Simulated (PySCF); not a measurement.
# C₅H₈FNO: runs on many settings, part 2 of 2

PySCF 2.14.0. Atoms count from 0. The steps go on from the part before.

## (4) TDDFT and polarisability: HCTH407/pcSseg-1

Job settings and geometry (Å):

```
{"job": {"kind": "uv", "xc": "HCTH407", "basis": "pcSseg-1", "nstates": 25, "ntriplets": 2, "tda": false, "scf": {"max_cycle": 55}}, "charge": 0, "multiplicity": 1}
O      0.041159     2.428979     0.339216
C      0.006825     2.314666     0.321264
N     -1.490560     0.748618     0.493819
C     -1.656599    -0.641539     0.141846
C     -0.214686    -1.108823    -0.093851
C      0.525846     0.171734    -0.488550
C      1.977665     0.242209    -0.044956
F      2.742704    -0.652270    -0.755353
H     -2.241324     1.303749     0.870295
H     -2.146766    -1.191108     0.948553
H     -2.263262    -0.741754    -0.767274
H      0.204632    -1.502068     0.833289
H     -0.149822    -1.882266    -0.855455
H      0.490788     0.323974    -1.572868
H      2.089617    -0.016260     1.012976
H      2.385186     1.239918    -0.232799
```

Level: TDDFT HCTH407/pcSseg-1, vertical, gas phase, core orbitals frozen in the response.

What it wrote:

```text
final grid: 132824 points
cycle   1  E = -313.5275025674  dE =  2.674e+01  |g| = 2.884e+00  |ddm| = 5.912e+01
cycle   2  E = -309.2539757799  dE =  4.274e+00  |g| = 3.540e+00  |ddm| = 1.635e+01
cycle   3  E = -312.0121141457  dE = -2.758e+00  |g| = 3.033e+00  |ddm| = 1.658e+01
cycle   4  E = -314.3185642413  dE = -2.306e+00  |g| = 8.207e-01  |ddm| = 6.437e+00
cycle   5  E = -314.5154168807  dE = -1.969e-01  |g| = 3.380e-01  |ddm| = 6.823e+00
cycle   6  E = -314.5020305955  dE =  1.339e-02  |g| = 3.787e-01  |ddm| = 2.129e+00
cycle   7  E = -314.5347162018  dE = -3.269e-02  |g| = 1.706e-01  |ddm| = 1.911e+00
cycle   8  E = -314.5429184892  dE = -8.202e-03  |g| = 4.323e-02  |ddm| = 1.296e+00
cycle   9  E = -314.5430701751  dE = -1.517e-04  |g| = 3.494e-02  |ddm| = 3.667e-01
cycle  10  E = -314.5433996610  dE = -3.295e-04  |g| = 1.089e-02  |ddm| = 1.052e-01
cycle  11  E = -314.5434421477  dE = -4.249e-05  |g| = 1.693e-03  |ddm| = 6.705e-02
cycle  12  E = -314.5434427677  dE = -6.200e-07  |g| = 7.387e-04  |ddm| = 6.048e-03
cycle  13  E = -314.5434429228  dE = -1.551e-07  |g| = 2.424e-04  |ddm| = 3.681e-03
cycle  14  E = -314.5434429429  dE = -2.010e-08  |g| = 3.351e-05  |ddm| = 8.736e-04
cycle  15  E = -314.5434429431  dE = -2.187e-10  |g| = 1.678e-05  |ddm| = 2.083e-04
converged SCF energy = -314.5434429431

Static polarisability (au): isotropic 95.875, principal 67.082 90.645 129.900

Singlet excitations
state   eV       nm        f      main configurations
  1   1.9479    636.5   0.00400   H->L 0.70, H-1->L 0.28
  2   2.3292    532.3   0.03698   H-1->L 0.63, H->L 0.23
  3   2.6734    463.8   0.01953   H->L+1 0.73, H-1->L+1 0.17
  4   2.9785    416.3   0.03265   H-1->L+1 0.45, H-2->L 0.44
  5   3.2759    378.5   0.00607   H->L+2 0.58, H-1->L+2 0.20, H-2->L 0.13
  6   3.5186    352.4   0.03617   H-1->L+2 0.45, H-2->L 0.21, H-1->L+1 0.16
  7   3.7711    328.8   0.06368   H-2->L+1 0.91
  8   4.3939    282.2   0.18566   H-3->L 0.34, H->L+2 0.21, H-1->L+2 0.18
  9   4.5386    273.2   0.08148   H-3->L 0.58, H-2->L+2 0.12, H->L+2 0.10
 10   4.6053    269.2   0.03168   H-4->L 0.60, H-2->L+2 0.33
 11   4.7248    262.4   0.06527   H-2->L+2 0.42, H-4->L 0.36
 12   5.0923    243.5   0.00126   H-3->L+1 1.00
 13   5.2713    235.2   0.00732   H-4->L+1 0.99
 14   5.4283    228.4   0.00127   H->L+3 0.98
 15   5.4818    226.2   0.00216   H-5->L 0.96
 16   5.6256    220.4   0.02385   H-1->L+3 0.97
 17   5.8947    210.3   0.00439   H->L+4 0.98
 18   6.0009    206.6   0.00673   H-3->L+2 0.93
 19   6.0652    204.4   0.00726   H-1->L+4 0.63, H-5->L+1 0.27, H-6->L 0.10
 20   6.0820    203.9   0.00120   H-4->L+2 0.73, H-6->L 0.17, H-5->L+1 0.09
 21   6.1120    202.9   0.00720   H-6->L 0.59, H-1->L+4 0.21
 22   6.1365    202.0   0.01813   H-5->L+1 0.51, H-4->L+2 0.17, H-1->L+4 0.13
 23   6.3812    194.3   0.00678   H->L+5 0.80, H-7->L 0.09
 24   6.4185    193.2   0.00221   H-7->L 0.87
 25   6.4962    190.9   0.05141   H-2->L+3 0.90

Triplet excitations (Tamm-Dancoff, eV): 1.1780 1.4451
```

Wall time 57 s (1 thread of Intel Xeon at 2.70GHz, shared host); peak memory 0.72 GiB.

It converged, yet the result is unsound: one atom of the first bond was moved so that the bond is 0.1 times as long. Its HOMO lies at -4.67 eV, against -7.49 eV in step 3 (PBE0/def2-SVPD), a different level, so the two don't compare directly.

## (5) TDDFT and polarisability: WP04/def2-SVPD in acetonitrile

Settings changed since step 4:

```diff
@@ -1,4 +1,4 @@
-{"job": {"kind": "uv", "xc": "HCTH407", "basis": "pcSseg-1", "nstates": 25, "ntriplets": 2, "tda": false, "scf": {"max_cycle": 55}}, "charge": 0, "multiplicity": 1}
+{"job": {"kind": "uv", "xc": "WP04", "basis": "def2-SVPD", "solvent": "acetonitrile", "nstates": 1, "ntriplets": 0, "tda": false}, "charge": 0, "multiplicity": 1}
 O      0.041159     2.428979     0.339216
-C      0.006825     2.314666     0.321264
+C     -0.302176     1.285851     0.159701
 N     -1.490560     0.748618     0.493819
```

Method: TDDFT WP04/def2-SVPD, vertical, IEF-PCM acetonitrile (non-equilibrium linear response), core orbitals frozen in the response.

What it wrote:

```text
coarse grid: 13624 points
cycle   1  E = -433.7735251985  dE =  1.121e+00  |g| = 1.197e+00  |ddm| = 7.572e+00
cycle   2  E = -432.9685703031  dE =  8.050e-01  |g| = 2.314e+00  |ddm| = 3.717e+00
cycle   3  E = -434.0053532146  dE = -1.037e+00  |g| = 4.045e-01  |ddm| = 2.760e+00
cycle   4  E = -434.0379319455  dE = -3.258e-02  |g| = 1.331e-01  |ddm| = 6.314e-01
cycle   5  E = -434.0409200920  dE = -2.988e-03  |g| = 4.799e-02  |ddm| = 2.207e-01
cycle   6  E = -434.0414552209  dE = -5.351e-04  |g| = 8.455e-03  |ddm| = 9.450e-02
cycle   7  E = -434.0414702103  dE = -1.499e-05  |g| = 2.380e-03  |ddm| = 2.172e-02
cycle   8  E = -434.0414714266  dE = -1.216e-06  |g| = 6.382e-04  |ddm| = 4.323e-03
final grid: 132824 points
cycle   9  E = -434.1323438012  dE = -8.609e-05  |g| = 1.084e-02  |ddm| = 2.364e-01
cycle  10  E = -434.1322853369  dE =  5.846e-05  |g| = 2.021e-02  |ddm| = 4.086e-02
cycle  11  E = -434.1323680593  dE = -8.272e-05  |g| = 3.166e-03  |ddm| = 2.489e-02
cycle  12  E = -434.1323701040  dE = -2.045e-06  |g| = 4.410e-04  |ddm| = 4.079e-03
cycle  13  E = -434.1323701289  dE = -2.495e-08  |g| = 2.235e-04  |ddm| = 7.412e-04
cycle  14  E = -434.1323701373  dE = -8.391e-09  |g| = 3.586e-05  |ddm| = 3.107e-04
cycle  15  E = -434.1323701375  dE = -2.306e-10  |g| = 1.296e-05  |ddm| = 1.144e-04
converged SCF energy = -434.1323701375

Static polarisability (au): isotropic 84.924, principal 69.499 86.429 98.845

Singlet excitations
state   eV       nm        f      main configurations
  1   5.9662    207.8   0.00083   H-1->L 0.66, H->L 0.34
```

Run time: 48 s. Hardware: 1 thread of Intel Xeon at 2.70GHz, shared host; peak memory 1.1 GiB.

Key values: HOMO -8.64 eV, LUMO -1.73 eV; lowest singlet 5.97 eV.

## (6) Nuclear shieldings: BHandHLYP/STO-3G

Settings changed since step 5:

```diff
@@ -1,2 +1,2 @@
-{"job": {"kind": "uv", "xc": "WP04", "basis": "def2-SVPD", "solvent": "acetonitrile", "nstates": 1, "ntriplets": 0, "tda": false}, "charge": 0, "multiplicity": 1}
+{"job": {"kind": "nmr", "xc": "BHandHLYP", "basis": "STO-3G", "pop": false, "scf": {"aux": "def2-qzvpp-jkfit"}}, "charge": 0, "multiplicity": 1}
 O      0.041159     2.428979     0.339216
```

With the program's defaults for keys left out, this is: GIAO BHandHLYP/STO-3G NMR shielding, non-relativistic, gas phase.

What it wrote:

```text
final grid: 132824 points
cycle   1  E = -419.1783276404  dE =  1.839e+00  |g| = 7.491e-01  |ddm| = 5.214e+00
cycle   2  E = -419.0298974738  dE =  1.484e-01  |g| = 1.196e+00  |ddm| = 2.331e+00
cycle   3  E = -419.3898782648  dE = -3.600e-01  |g| = 1.052e-01  |ddm| = 1.380e+00
cycle   4  E = -419.3930702220  dE = -3.192e-03  |g| = 4.500e-02  |ddm| = 1.869e-01
cycle   5  E = -419.3936810295  dE = -6.108e-04  |g| = 5.628e-03  |ddm| = 6.847e-02
cycle   6  E = -419.3936962684  dE = -1.524e-05  |g| = 2.440e-03  |ddm| = 1.348e-02
cycle   7  E = -419.3936984433  dE = -2.175e-06  |g| = 6.724e-04  |ddm| = 4.617e-03
cycle   8  E = -419.3936986041  dE = -1.609e-07  |g| = 1.745e-04  |ddm| = 1.353e-03
cycle   9  E = -419.3936986127  dE = -8.554e-09  |g| = 3.195e-05  |ddm| = 2.338e-04
cycle  10  E = -419.3936986130  dE = -3.334e-10  |g| = 5.944e-06  |ddm| = 5.345e-05
converged SCF energy = -419.3936986130

GIAO shielding tensors (ppm)
atom      isotropic    diamagn.    paramagn.     s11        s22        s33       span
  0 O      -37.542     384.018    -421.560   -453.205   -122.519    463.097    916.302
  1 C      121.928     257.526    -135.598     26.603    152.921    186.260    159.658
  2 N      246.142     314.445     -68.302    169.177    243.109    326.141    156.964
  3 C      193.998     244.359     -50.362    173.821    190.527    217.645     43.823
  4 C      206.668     245.358     -38.690    187.813    208.832    223.357     35.544
  5 C      202.499     245.872     -43.373    190.734    204.550    212.214     21.481
  6 C      176.703     246.505     -69.802    150.411    168.222    211.476     61.065
  7 F      465.403     452.410      12.993    425.009    477.799    493.401     68.392
  8 H       29.648      30.416      -0.769     21.830     25.445     41.669     19.839
  9 H       30.730      29.716       1.014     25.645     27.439     39.106     13.460
 10 H       30.755      30.139       0.616     25.793     27.460     39.012     13.218
 11 H       31.615      32.507      -0.892     25.617     30.272     38.957     13.340
 12 H       31.262      31.084       0.178     25.523     28.778     39.485     13.962
 13 H       31.071      32.192      -1.121     26.211     28.655     38.347     12.136
 14 H       31.080      31.116      -0.037     26.819     29.879     36.542      9.723
 15 H       30.181      29.466       0.714     24.596     29.151     36.795     12.199
```

Wall time 7.3 s (1 thread of Intel Xeon at 2.70GHz, shared host).

Key values: δ C1 117.1, C6 62.3, C3 45.0, C5 36.5, H8 3.58, H15 3.05 ppm.

## (7) Run by run: NMR shifts

Shifts (ppm) of some atoms, chosen among heavy atoms and hydrogens apart, with basis size and wall time:

```csv
run,C1,C6,C5,H15,H14,N2,F7,functions,time
PBE0/pcSseg-1,174.3,91.2,44.8,5.35,4.46,127.9,-255.0,176,47 s
BHandHLYP/STO-3G,117.1,62.3,36.5,3.05,2.15,53.8,-131.3,48,7.3 s
```

## (8) Comparing the runs: electronic excitations

Excitations and ground-state properties, with basis size and wall time:

```
                           run  lowest singlet (eV)  brightest (eV)      f  gap (eV)  α (Å³)  μ (D)  functions  time
                PBE0/def2-SVPD                 5.77            7.26  0.150      7.86   10.10   4.15        230  66 s
WP04/def2-SVPD in acetonitrile                 5.97            5.97  0.001      6.91   12.58   5.52        230  48 s
```

## (9) Summary of results

What follows sums up all 2 parts.

```
                                quantity                                               value
  13C shifts against TMS (PBE0/pcSseg-1)                   174.3, 91.2, 44.8, 42.7, 31.9 ppm
   1H shifts against TMS (PBE0/pcSseg-1)  5.35, 4.46, 4.25, 3.52, 3.40, 2.68, 2.50, 1.91 ppm
  17O shifts against H2O (PBE0/pcSseg-1)                                           390.1 ppm
  15N shifts against NH3 (PBE0/pcSseg-1)                                           127.9 ppm
19F shifts against CFCl3 (PBE0/pcSseg-1)                                          -255.0 ppm
   surface potential, least and greatest                                  -1.91 V and 1.87 V
         lowest singlet (PBE0/def2-SVPD)                         5.77 eV (215 nm), f = 0.000
brightest single state of those computed                         state 4, 7.26 eV, f = 0.150
                          lowest triplet                                             5.27 eV
                range of the shift of F7                                -255.0 to -131.3 ppm
             range of the lowest singlet                                     5.77 to 5.97 eV
           property runs in this session     5, of which 0 failed and 2 gave unsound results
```

**Reading.** Single values in the summary come from the first run of each kind that ended normally (PBE0/pcSseg-1; PBE0/def2-SVPD), which need not be the best level. At PBE0/pcSseg-1: Shielding is most anisotropic at O0 (span 705 ppm, paramagnetic term -453 ppm). The first singlet state (HOMO→LUMO 0.50, HOMO→LUMO+1 0.39) lies at 5.77 eV and is dark; of the 6 states computed, the strongest absorption comes from state 4 at 7.26 eV. The lowest triplet lies 0.50 eV below the lowest singlet (triplets in Tamm-Dancoff, singlets in full TDDFT). Across the 2 runs the shift of F7 moves most, between -255.0 (PBE0/pcSseg-1) and -131.3 ppm (BHandHLYP/STO-3G). A minimal basis is unusable for shieldings, so that end is no result. The lowest singlet runs from 5.77 eV (PBE0/def2-SVPD) to 5.97 eV (WP04/def2-SVPD in acetonitrile), while the orbital gap spans 6.91 to 7.86 eV. The lowest state need not be the same one in every run. The runs solved for a few states only, so the brightest column depends on that window.
